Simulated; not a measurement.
# PaTe (zincblende): the equilibrium volume

Aim: the volume at which the pressure of PaTe (zincblende) vanishes. The cell was built by placing the elements on the sites of a structure type; the runs don't test whether it is the stable form.

Computed with an electronic-structure code (DFT PBE, scalar-relativistic, plane waves, PAW, unless a step's input says otherwise).

3 further runs of the same task are left out: 3 that didn't finish.

### Step 1. Starting point

The structure is cubic, space group F-43m (No. 216). Conventional cell: a = 6.982 Å, b = 6.982 Å, c = 6.982 Å, α = 90.00°, β = 90.00°, γ = 90.00°. Pa (site symmetry -43m) has 4 Te at 3.02 Å as nearest neighbours. Te (site symmetry -43m) has 4 Pa at 3.02 Å as nearest neighbours.

As a file:

```cif
data_structure
_symmetry_space_group_name_H-M 'P 1'
_symmetry_Int_Tables_number 1
_cell_length_a 4.9372
_cell_length_b 4.9372
_cell_length_c 4.9372
_cell_angle_alpha 60.000
_cell_angle_beta 60.000
_cell_angle_gamma 60.000
_cell_volume 85.10
loop_
_atom_site_label
_atom_site_type_symbol
_atom_site_fract_x
_atom_site_fract_y
_atom_site_fract_z
_atom_site_occupancy
Pa1 Pa 0.00000 0.00000 0.00000 1
Te1 Te 0.25000 0.25000 0.25000 1
```

The moments start at Pa 2.00 μB.

### Step 2. The first run

File input.yaml:

```yaml
crystal:
  lattice:
    - [0.0, 3.491148176, 3.491148176]
    - [3.491148176, 0.0, 3.491148176]
    - [3.491148176, 3.491148176, 0.0]
  atoms:
    - { symbol: Pa, position: [0.0, 0.0, 0.0], spin: 2.0 }
    - { symbol: Te, position: [0.25, 0.25, 0.25] }
basis:
  ecutwfc: 420
  ecutrho_ratio: 4
kpoints:
  mp_grid: { grid: [10, 10, 10] }
hamiltonian:
  xc: pbe
scf:
  occupations: { method: gaussian, width: 0.05 }
output:
  forces: true
  stress: true
  eigenvalues: true
  populations: true
magnetization:
  spin_polarized: true
```

What it wrote (excerpt; [...] marks lines left out):

```text
Warning: RAYON_NUM_THREADS=2 ignored (pool sized by the plan → 2); use --threads N
Pa: projections on atomic orbitals take those of the free atom [Xe 4f14 5d10] 5f2 6s2 6p6 6d1 7s2, of charge +0.00 (hamiltonian.pseudopotentials.projection_atoms); the dataset's partial waves leave at most 6.5e-5 of an orbital's norm unspanned inside its sphere
band count auto-derived: 24 (N_el = 29.0; filled up to band 15; 20 by the electrons, moments and atoms)
[...]
Pseudopotentials: kind: paw
Pseudopotential: Pa, paw, valence charge 13, recommended cutoff 420 eV (normal), Pa.paw
Pseudopotential: Te, paw, valence charge 16, recommended cutoff 420 eV (normal), Te.paw
Functional definition: PBE
[...]
Crystal: 2 atoms, lattice volume = 85.101 Å³
Basis set: ecut = 420 eV, 1687 PW (Γ), exchange–correlation on 72×72×72 points (8 copies of the dense FFT grid, shifted against one another)
Bands: 24, of which v1, the nominal top of the filled ones, is band 15 counted from 1 (14 counted from 0)
Symmetry: 24 space group operations
Space group: F-43m (ITA 216), of the structure as read, at distance tolerance 4.4e-5 Å
Magnetic group: BNS 216.74 (UNI 1576), of the structure as read, at distance tolerance 4.4e-5 Å
k-points: 47 of 1000 (time reversal used)
[...]
Starting moments: Σ|m| = 2 μB on 1 of 2 sites
[...]
SCF iter   1: F=—  HF=-20626.988206 eV  |F-HF|=—  |Δ(HF+E_count)|=         —  Δρ=1.36e-2 (↑1.36e-2 ↓1.01e-2)  dr2=4.83e-1  dr2_m=2.31e-2  M=1.877 μB ∫|m|=1.902 μB  β_m=0.30  ethr=1.64e-3  ⟨swp⟩=1.0  Hψ=13646  notcnv=0
[...]
spin=Collinear: Kerker preconditioning applied to the charge; magnetization (m = ρ↑ − ρ↓) channel mixes plain (no charge-response kernel on spin).
[...]
SCF iter  15: F=-20627.135700 eV  HF=-20627.135700 eV  |F-HF|=1.29e-9  |Δ(HF+E_count)|=   1.43e-9  Δρ=1.29e-6 (↑1.29e-6 ↓3.72e-7)  dr2=2.18e-9  dr2_m=3.90e-10  M=2.448 μB ∫|m|=2.506 μB  ethr=1.49e-11  ⟨swp⟩=1.7  Hψ=6260  notcnv=0
[...]
SCF converged after 15 iterations
Magnetization: 2.4484 μB (15.7242 up, 13.2758 down)
Absolute magnetization: 2.5074 μB (∫|ρ↑−ρ↓|, with the PAW one-centre terms)
Spin contamination: 0.0063 ħ² per cell (⟨S²⟩ above its minimum at these occupations)
Per-site moments (μB) at R_I (Å): [(1.5862393089936027, 1.2471619911265788), (0.005076038105074388, 1.2471619911265788)]
Free energy (F): -20627.135700 eV
[...]
E sigma→0 (E₀):  -20627.127653 eV
Entropy (-TS):   -0.016095 eV (-8.048 meV/atom)
Fermi energy:    9.289189 eV
[...]
--- Forces (eV/Å), atoms counted from 1 ---
  atom   1  Pa     0.00000000    -0.00000000    -0.00000000
  atom   2  Te    -0.00000000     0.00000000     0.00000000
[...]
--- Stress (GPa, compression-positive) ---
        0.133895      -0.000000      -0.000000
       -0.000000       0.133895       0.000000
       -0.000000       0.000000       0.133895
  P = ⅓ Tr σ = 0.1339 GPa (1.339 kbar)
--- Band table (eV; the first three rows and the last of 94) ---
[... band rows left out ...]
[...]
--- Löwdin populations: 2 sites ---
  site symbol       q [e]    m [muB]
     0     Pa     13.1408     2.4786
     1     Te     15.7553    -0.0755
  spilling = 0.003582 (of n_electrons = 29.000000)
```

Wall time 21 s (2 threads of an x86-64 CPU, shared host); peak memory 0.56 GiB.

Read off: volume 42.551 Å³/atom, pressure 0.13 GPa, no gap, moments in the atoms' spheres Pa 1.59 μB.

### Step 3. Next volume: 42.721 Å³/atom

File input.yaml:

```yaml
crystal:
  lattice:
    - [0.0, 3.4957968475, 3.4957968475]
    - [3.4957968475, 0.0, 3.4957968475]
    - [3.4957968475, 3.4957968475, 0.0]
  atoms:
    - { symbol: Pa, position: [0.0, 0.0, 0.0], spin: 1.74 }
    - { symbol: Te, position: [0.25, 0.25, 0.25] }
basis:
  ecutwfc: 420
  ecutrho_ratio: 4
kpoints:
  mp_grid: { grid: [10, 10, 10] }
hamiltonian:
  xc: pbe
scf:
  occupations: { method: gaussian, width: 0.05 }
output:
  forces: true
  stress: true
  eigenvalues: true
  populations: true
magnetization:
  spin_polarized: true
```

What it wrote (excerpt; [...] marks lines left out):

```text
Warning: RAYON_NUM_THREADS=2 ignored (pool sized by the plan → 2); use --threads N
Pa: projections on atomic orbitals take those of the free atom [Xe 4f14 5d10] 5f2 6s2 6p6 6d1 7s2, of charge +0.00 (hamiltonian.pseudopotentials.projection_atoms); the dataset's partial waves leave at most 6.5e-5 of an orbital's norm unspanned inside its sphere
band count auto-derived: 24 (N_el = 29.0; filled up to band 15; 20 by the electrons, moments and atoms)
[...]
[... 4 set-up lines as earlier in the session ...]
[...]
Crystal: 2 atoms, lattice volume = 85.441 Å³
Basis set: ecut = 420 eV, 1687 PW (Γ), exchange–correlation on 72×72×72 points (8 copies of the dense FFT grid, shifted against one another)
[...]
Absolute magnetization: 2.5339 μB (∫|ρ↑−ρ↓|, with the PAW one-centre terms)
Spin contamination: 0.0065 ħ² per cell (⟨S²⟩ above its minimum at these occupations)
Per-site moments (μB) at R_I (Å): [(1.5982913633408513, 1.2488226615168792), (0.004791608690455289, 1.2488226615168792)]
Free energy (F): -20627.135816 eV
[...]
E sigma→0 (E₀):  -20627.127645 eV
Entropy (-TS):   -0.016341 eV (-8.171 meV/atom)
Fermi energy:    9.247810 eV
[...]
--- Forces (eV/Å), atoms counted from 1 ---
  atom   1  Pa     0.00000000    -0.00000000     0.00000000
  atom   2  Te    -0.00000000     0.00000000    -0.00000000
[...]
--- Stress (GPa, compression-positive) ---
       -0.018731      -0.000000      -0.000000
       -0.000000      -0.018731       0.000000
       -0.000000       0.000000      -0.018731
  P = ⅓ Tr σ = -0.0187 GPa (-0.187 kbar)
--- Band table (eV; the first three rows and the last of 94) ---
[... band rows left out ...]
[...]
--- Löwdin populations: 2 sites ---
  site symbol       q [e]    m [muB]
     0     Pa     13.1343     2.5036
     1     Te     15.7619    -0.0762
  spilling = 0.003579 (of n_electrons = 29.000000)
```

It took 31 s on 2 threads of an x86-64 CPU, shared host; peak memory 0.56 GiB.

In short: volume 42.721 Å³/atom, pressure -0.02 GPa, no gap, moments in the atoms' spheres Pa 1.60 μB.

### Step 4. The cell, before and after

The cell before and after:

| cell as typed | before | after | change |
| --- | --- | --- | --- |
| a (Å) | 4.937 | 4.944 | +0.1 % |
| b (Å) | 4.937 | 4.944 | +0.1 % |
| c (Å) | 4.937 | 4.944 | +0.1 % |
| volume (Å³/atom) | 42.551 | 42.721 | +0.4 % |
| shortest distance (Å) | 3.023 | 3.027 | +0.1 % |
| space group | F-43m | F-43m | same |

### Step 5. What came out

| quantity | value |
| --- | --- |
| volume | 42.721 Å³/atom |
| pressure | -0.02 GPa |
| conventional cell | a = 6.992 Å, b = 6.992 Å, c = 6.992 Å, α = 90.00°, β = 90.00°, γ = 90.00° |
| gap on the mesh | none (metal) |
| spin moments in spheres | Pa 1.60 μB |

From the first run shown, the volume went from 42.55 to 42.72 Å³/atom (+0.4 %) in 2 runs, where the pressure is zero within 0.02 GPa. No U or exact exchange acts on the open f shell of Pa, so the metal holds for this level alone. Spin–orbit coupling is left out, though the cell holds Pa; in elements this heavy it can shift levels and gaps by tenths of an eV.
